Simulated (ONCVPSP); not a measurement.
# Pseudopotential generation for arsenic: ONCV, PBE

Task: generate the file, and judge it by its errors in other configurations, its logarithmic derivatives, its ghosts and its cutoff.

Program: ONCVPSP 4.0.1.1 (patched build). Reference atom: PBE, scalar-relativistic, spherical and spin-unpolarised. All values are calculated.

### Step 1. Settings

Typed settings, in words:

```
element                 : arsenic (As, Z = 33)
type                    : optimised norm-conserving Vanderbilt (ONCV)
frozen core             : [Ar] 3d10
valence charge          : 5
reference configuration : 4s2 4p3
partial waves           : 4s: rc 1.70 bohr, ncon 5, nbas 10, qcut 3 1/bohr, 2 projectors, debl 1.7 Ha; 4p: rc 2.20 bohr, ncon 4, nbas 8, qcut 3.1 1/bohr, 3 projectors, debl 0.5 Ha; d scattering state at 0.17 Ha: rc 1.70 bohr, ncon 4, nbas 7, qcut 5.1 1/bohr, local
local potential         : the d channel
core correction         : not asked for
```

The outer shells as boxes (Hund's rule for the drawing; the calculation is spin-unpolarised):

```
[Ar] core
3d [↑↓][↑↓][↑↓][↑↓][↑↓]
4s [↑↓]
4p [↑ ][↑ ][↑ ]
```

An earlier all-electron run gives the scale for the radii.

All-electron outer shells of the reference configuration (PBE, scalar-relativistic, ld1.x):

```csv
shell,level (eV),outermost node (bohr),outermost maximum (bohr)
3p,-133.68,0.22,0.52
3d,-40.65,–,0.47
4s,-14.49,0.73,1.61
4p,-5.19,0.78,2.00
```

### Step 2. Generation

Input file As.dat:

```
# ATOM AND REFERENCE CONFIGURATION
# atsym  z   nc   nv     iexc    psfile
  As 33.00    6    2        4      upf
#
#   n    l    f
    1    0    2.00
    2    0    2.00
    2    1    6.00
    3    0    2.00
    3    1    6.00
    3    2   10.00
    4    0    2.00
    4    1    3.00
#
# PSEUDOPOTENTIAL AND OPTIMIZATION
# lmax
    2
#
#   l,   rc,      ep,       ncon, nbas, qcut
    0    1.70    0.00    5   10    3.00
    1    2.20    0.00    4    8    3.10
    2    1.70    0.17    4    7    5.10
#
# LOCAL POTENTIAL
# lloc, lpopt,  rc(5),   dvloc0
    2    5    1.70    0.00
#
# VANDERBILT-KLEINMAN-BYLANDER PROJECTORs
# l, nproj, debl
    0    2    1.70
    1    3    0.50
    2    0    2.70
#
# MODEL CORE CHARGE
# icmod, fcfact, rcfact
    0    0.00    0.00
#
# LOG DERIVATIVE ANALYSIS
# epsh1, epsh2, depsh
   -2.00    5.00    0.02
#
# OUTPUT GRID
# rlmax, drl
    6.00    0.01
#
# TEST CONFIGURATIONS
# ncnf
    4
# nvcnf
#   n    l    f
    2
    4    0    2.00
    4    1    2.00
#
    2
    4    0    2.00
    4    1    1.00
#
    2
    4    0    2.00
    4    1    0.00
#
    2
    4    0    1.00
    4    1    0.00
#
```

Launch:

```bash
$ oncvpsp.x < As.dat > As.out
```

The output, As.out (without the consistency checks and plot data):

```text
ONCVPSP  (Optimized Norm-Conservinng Vanderbilt PSeudopotential)
scalar-relativistic version 4.0.1.1, modified

#   n    l    f        energy (Ha)
    1    0    2.00    -4.3068475E+02
    2    0    2.00    -5.4637418E+01
    2    1    6.00    -4.7908348E+01
    3    0    2.00    -6.9936029E+00
    3    1    6.00    -4.9125576E+00
    3    2   10.00    -1.4936966E+00
    4    0    2.00    -5.3265325E-01
    4    1    3.00    -1.9091332E-01

Reference configufation results
  iterations    23
  all-electron total energy (Ha)   -2.26080651D+03

Begin loop to  construct optimized pseudo wave functions
and semi-local pseudopoentials for all angular momenta

   Wellstate for l =  0  n =  6
     eigenvalue =   1.1673
     asymptotic potential =   1.6673
     half-point radius =  4.9310

Calculating optimized projector #   1

 for l=   0

    Fraction of norm inside rc  0.415203
    Optimizing pswf for qcut=   3.00 a_B^-1,  ecut=   4.51 Ha
    Residual kinetic energy error=  2.75D-02 Ha

    Energy error per electron        Cutoff
         Ha          eV             Ha
         0.01000     0.27211        7.57
         0.00100     0.02721       78.67
         0.00010     0.00272      100.27
         0.00001     0.00027      110.84

Calculating optimized projector #   2

 for l=   0

    Fraction of norm inside rc  0.088418
    Optimizing pswf for qcut=   3.00 a_B^-1,  ecut=   4.51 Ha
    Residual kinetic energy error=  3.33D-02 Ha

    Energy error per electron        Cutoff
         Ha          eV             Ha
         0.01000     0.27211        6.44
         0.00100     0.02721       28.40
         0.00010     0.00272      110.17
         0.00001     0.00027      132.73

   Wellstate for l =  1  n =  5
     eigenvalue =   0.3091
     asymptotic potential =   0.8091
     half-point radius =  6.3306

   Wellstate for l =  1  n =  6
     eigenvalue =   0.8091
     asymptotic potential =   1.3091
     half-point radius =  6.6689

Calculating optimized projector #   1

 for l=   1

    Fraction of norm inside rc  0.431437
    Optimizing pswf for qcut=   3.10 a_B^-1,  ecut=   4.81 Ha
    Residual kinetic energy error=  3.88D-04 Ha

    Energy error per electron        Cutoff
         Ha          eV             Ha
         0.01000     0.27211        2.26
         0.00100     0.02721        3.62
         0.00010     0.00272       22.79
         0.00001     0.00027       41.31

Calculating optimized projector #   2

 for l=   1

    Fraction of norm inside rc  0.163299
    Optimizing pswf for qcut=   3.10 a_B^-1,  ecut=   4.81 Ha
    Residual kinetic energy error=  3.07D-04 Ha

    Energy error per electron        Cutoff
         Ha          eV             Ha
         0.01000     0.27211        2.30
         0.00100     0.02721        3.59
         0.00010     0.00272        8.08
         0.00001     0.00027       29.61

Calculating optimized projector #   3

 for l=   1

    Fraction of norm inside rc  0.110693
    Optimizing pswf for qcut=   3.10 a_B^-1,  ecut=   4.81 Ha
    Residual kinetic energy error=  5.38D-04 Ha

    Energy error per electron        Cutoff
         Ha          eV             Ha
         0.01000     0.27211        2.63
         0.00100     0.02721        4.04
         0.00010     0.00272        9.11
         0.00001     0.00027       22.91

   Wellstate for l =  2  n =  4
     eigenvalue =   0.1700
     asymptotic potential =   0.6700
     half-point radius =  7.7271

Calculating optimized projector #   1

 for l=   2

    Fraction of norm inside rc  0.027330
    Optimizing pswf for qcut=   5.09 a_B^-1,  ecut=  12.98 Ha
    Residual kinetic energy error=  3.40D-03 Ha

    Energy error per electron        Cutoff
         Ha          eV             Ha
         0.01000     0.27211        6.66
         0.00100     0.02721       31.15
         0.00010     0.00272       57.58
         0.00001     0.00027       76.95

Construct Vanderbilt / Kleinmman-Bylander projectors

B matrix Hermiticity error, ll=   0
   1   2   -9.5646E-05

  Orthonormal projector coefficients  1.0593E+01 -4.2141E+00

B matrix Hermiticity error, ll=   1
   1   2    1.9240E-05
   1   3   -3.7900E-05
   2   3    1.4426E-05

  Orthonormal projector coefficients  2.5855E+02  4.7745E+00 -1.7254E+00

Pseudoatom total energy   -6.154215

Diagnostic tests using Vanderbilt-Kleinman-Bylander pseudopotentials
  1 or more projectors used as specified by nproj input data

   l    rcore       rmatch      e in        delta e   norm test  slope test

   0   1.7018865   1.7535594  -0.5326533  -0.0000034   1.0000490   1.0000750
   0   1.7018865   1.7535594   1.1673467  -0.0000003   1.0001859   1.0001859

   1   2.2011202   2.2679510  -0.1909133  -0.0000008   1.0000256   1.0000350
   1   2.2011202   2.2679510   0.3090867   0.0000001   1.0000877   1.0000877
   1   2.2011202   2.2679510   0.8090867  -0.0000005   1.0001286   1.0001286

   2   1.7018865   1.7535594   0.1700000   0.0000056   1.0000015   1.0000015

 Testing for bound ghosts
   n   l    E NL Schr. Eq   E Basis Diag.   E Cutoff

       0                       -3.417806    153.96  WARNING - GHOST(-)
   1   0       -0.532657       -0.529286    153.96

   2   1       -0.190914       -0.187059     81.30

 Testing for highly-localized positive-energy ghosts
       l    <radius>/rc     E Basis Diag.   E Cutoff

       1        0.764010        5.805652     81.30  WARNING - GHOST(+)

       1        0.386794      292.523399     81.30  WARNING - GHOST(+)

Test configuration 0

   n   l     f        eae           eps        diff
   1   0  2.0000 -430.68474654
   2   0  2.0000  -54.63741766
   2   1  6.0000  -47.90834793
   3   0  2.0000   -6.99360286
   3   1  6.0000   -4.91255763
   3   2 10.0000   -1.49369658
   4   0  2.0000   -0.53265325   -0.53265662   -3.36D-06
   4   1  3.0000   -0.19091332   -0.19091409   -7.75D-07

    Total energies and differences
      AE_ref= -2.26080651D+03  AE_tst= -2.26080651D+03  dif=  0.00D+00
      PS_ref= -6.15421507D+00  PS_tst= -6.15421507D+00  dif= -9.77D-15
      PSP excitation error=  9.77D-15

Test configuration 1

   n   l     f        eae           eps        diff
   1   0  2.0000 -431.04793338
   2   0  2.0000  -54.99773572
   2   1  6.0000  -48.26903610
   3   0  2.0000   -7.35274464
   3   1  6.0000   -5.27167127
   3   2 10.0000   -1.85213267
   4   0  2.0000   -0.85830378   -0.85892165   -6.18D-04
   4   1  2.0000   -0.49022998   -0.49070011   -4.70D-04

    Total energies and differences
      AE_ref= -2.26080651D+03  AE_tst= -2.26047028D+03  dif=  3.36D-01
      PS_ref= -6.15421507D+00  PS_tst= -5.81775712D+00  dif=  3.36D-01
      PSP excitation error= -2.30D-04

Test configuration 2

   n   l     f        eae           eps        diff
   1   0  2.0000 -431.48242963
   2   0  2.0000  -55.42607330
   2   1  6.0000  -48.69813149
   3   0  2.0000   -7.77848885
   3   1  6.0000   -5.69728781
   3   2 10.0000   -2.27619489
   4   0  2.0000   -1.22918273   -1.23097421   -1.79D-03
   4   1  1.0000   -0.83306953   -0.83453814   -1.47D-03

    Total energies and differences
      AE_ref= -2.26080651D+03  AE_tst= -2.25981179D+03  dif=  9.95D-01
      PS_ref= -6.15421507D+00  PS_tst= -5.15822266D+00  dif=  9.96D-01
      PSP excitation error= -1.28D-03

Test configuration 3

   n   l     f        eae           eps        diff
   1   0  2.0000 -431.97662462
   2   0  2.0000  -55.91023323
   2   1  6.0000  -49.18349980
   3   0  2.0000   -8.25834629
   3   1  6.0000   -6.17686237
   3   2 10.0000   -2.75313011
   4   0  2.0000   -1.63281311   -1.63465739   -1.84D-03

    Total energies and differences
      AE_ref= -2.26080651D+03  AE_tst= -2.25879371D+03  dif=  2.01D+00
      PS_ref= -6.15421507D+00  PS_tst= -4.13834976D+00  dif=  2.02D+00
      PSP excitation error= -3.07D-03

Test configuration 4

   n   l     f        eae           eps        diff
   1   0  2.0000 -432.57970645
   2   0  2.0000  -56.49755950
   2   1  6.0000  -49.77221425
   3   0  2.0000   -8.84111004
   3   1  6.0000   -6.75872934
   3   2 10.0000   -3.32949030
   4   0  1.0000   -2.09381070   -2.08109749    1.27D-02

    Total energies and differences
      AE_ref= -2.26080651D+03  AE_tst= -2.25693244D+03  dif=  3.87D+00
      PS_ref= -6.15421507D+00  PS_tst= -2.28003907D+00  dif=  3.87D+00
      PSP excitation error= -1.13D-04
```

Run time: 4.8 s. Hardware: 1 thread of Neoverse-N1, shared host.

Partial waves on a coarse radial grid (AE all-electron, PS pseudo):

```csv
r (bohr),4s AE,4s PS
0.110,0.2047,0.0346
0.220,0.0654,0.0771
0.330,-0.2543,0.1229
0.440,-0.3762,0.1665
0.550,-0.3064,0.2148
0.660,-0.1345,0.2758
0.770,0.0693,0.3437
0.880,0.2643,0.4084
0.990,0.4317,0.4748
1.100,0.5649,0.5548
1.210,0.6640,0.6444
1.320,0.7324,0.7224
1.430,0.7746,0.7724
1.540,0.7952,0.7951
1.650,0.7984,0.7984
1.760,0.7878,0.7878
1.870,0.7668,0.7668
1.980,0.7381,0.7380
2.090,0.7039,0.7039
2.200,0.6662,0.6662
2.310,0.6265,0.6265
2.420,0.5859,0.5859
2.530,0.5454,0.5454
2.640,0.5057,0.5056
2.750,0.4672,0.4671
2.860,0.4303,0.4302
```

### Step 3. The configuration tests of the same run

The tests as a table, with energies relative to 4s2 4p3.

```csv
valence configuration,charge,ΔE all-electron (eV),error AE − PS (meV)
4s2 4p2,+1,9.149,-6.3
4s2 4p1,+2,27.068,-35
4s2 4p0,+3,54.771,-84
4s1 4p0,+4,105.419,-3.1
```

### Step 4. Scattering by logarithmic derivatives

Taken from the files of the generation run. The phase is arctan(r·R′/R) of the radial function R, unwrapped, with energies in Ha. A pole is an energy at which the radial function vanishes at the test radius. The pseudo phase is shifted by a multiple of π to meet the all-electron one at the reference energy. Levels narrower than the energy grid can be missing from the poles. The last column is the largest difference on the grid between −0.5 and +0.5 Ha.

| channel | radius (bohr) | reference (Ha) | poles AE | poles PS | window around the reference with phases within 0.05 rad (Ha) | largest difference near zero (rad) |
| --- | --- | --- | --- | --- | --- | --- |
| s | 1.72 | -0.53 | 1.81 | 1.81 | the whole range | 0.000 |
| p | 2.23 | -0.19 | 0.92 | 0.92 | the whole range | 0.000 |
| d | 1.72 | 0.17 | -1.41, 4.19 | 2.46 | -0.6 to 0.5 | 0.028 |

Phases (rad) along the scan:

```csv
E (Ha),d AE,d PS,p AE,p PS
-1.98,1.031,-1.892,1.221,1.221
-1.62,-0.181,-1.921,1.148,1.148
-1.26,-1.745,-1.959,1.019,1.019
-0.90,-1.919,-2.010,0.731,0.731
-0.54,-2.040,-2.084,-0.044,-0.044
-0.18,-2.186,-2.201,-0.948,-0.948
0.18,-2.410,-2.410,-1.308,-1.308
0.54,-2.789,-2.834,-1.468,-1.468
0.90,-3.345,-3.557,-1.566,-1.566
1.26,-3.850,-4.134,-1.644,-1.644
1.62,-4.160,-4.424,-1.723,-1.723
1.98,-4.340,-4.582,-1.827,-1.827
2.34,-4.453,-4.685,-2.011,-2.011
2.70,-4.531,-4.763,-2.491,-2.497
3.06,-4.589,-4.831,-3.616,-3.633
3.42,-4.635,-4.898,-4.213,-4.224
3.78,-4.673,-4.973,-4.419,-4.428
4.14,-4.708,-5.068,-4.519,-4.528
4.50,-4.740,-5.200,-4.579,-4.591
4.86,-4.773,-5.410,-4.620,-4.637
```

### Step 5. Plane-wave cutoff and ghosts

Read off the output, the cutoffs (Ha) at which the residual kinetic energy of the hardest occupied pseudo-wave falls to 1 and 0.1 mHa per electron: 79 Ha and 100 Ha.

The program's own ghost test: GHOST(-) flagged for s at -93.0 eV; GHOST(+) flagged for p at 158.0 eV, p at 7960.0 eV.

Cutoff (Ha) at which the first wave of each channel reaches a given error (Ha per electron):

```csv
error,s,p,d
1.0e-02,7.6,2.3,6.7
3.2e-03,29.0,2.8,13.3
1.0e-03,78.7,3.6,31.2
3.2e-04,92.8,6.3,52.0
1.0e-04,100.3,22.8,57.6
3.2e-05,106.1,37.3,62.5
1.0e-05,110.8,41.3,76.9
```

### Step 6. Results

| quantity | value |
| --- | --- |
| cutoffs for 1 and 0.1 mHa per electron, occupied waves | 79 Ha and 100 Ha |
| bound ghosts | s at -93.00 eV |
| GHOST(+) flags | p at 158 eV (1 near or above the test basis's cutoff) |
| largest test error (AE − PS) | -84 meV, for 4s2 4p0 |
| largest phase difference near zero energy, channels read | 0.028 rad |

It has a bound ghost (s), a state that the atom doesn't have, and that rules the file out. By total energies transferability is fair: the largest error is 84 meV on 54.8 eV, for 4s2 4p0. That test lies far up in energy; among those under 40 eV, nearer to bonding, the largest error is 35 meV. By its cutoff, 79 Ha for the looser tolerance, it is very hard. At the looser tolerance the 4s wave is the slowest; 4p needs 4 Ha. Near zero energy the phases of the channels with partial waves agree within 0.028 rad. The program also flags highly localised states, GHOST(+) (p). All of this concerns the isolated atom, not yet a solid.
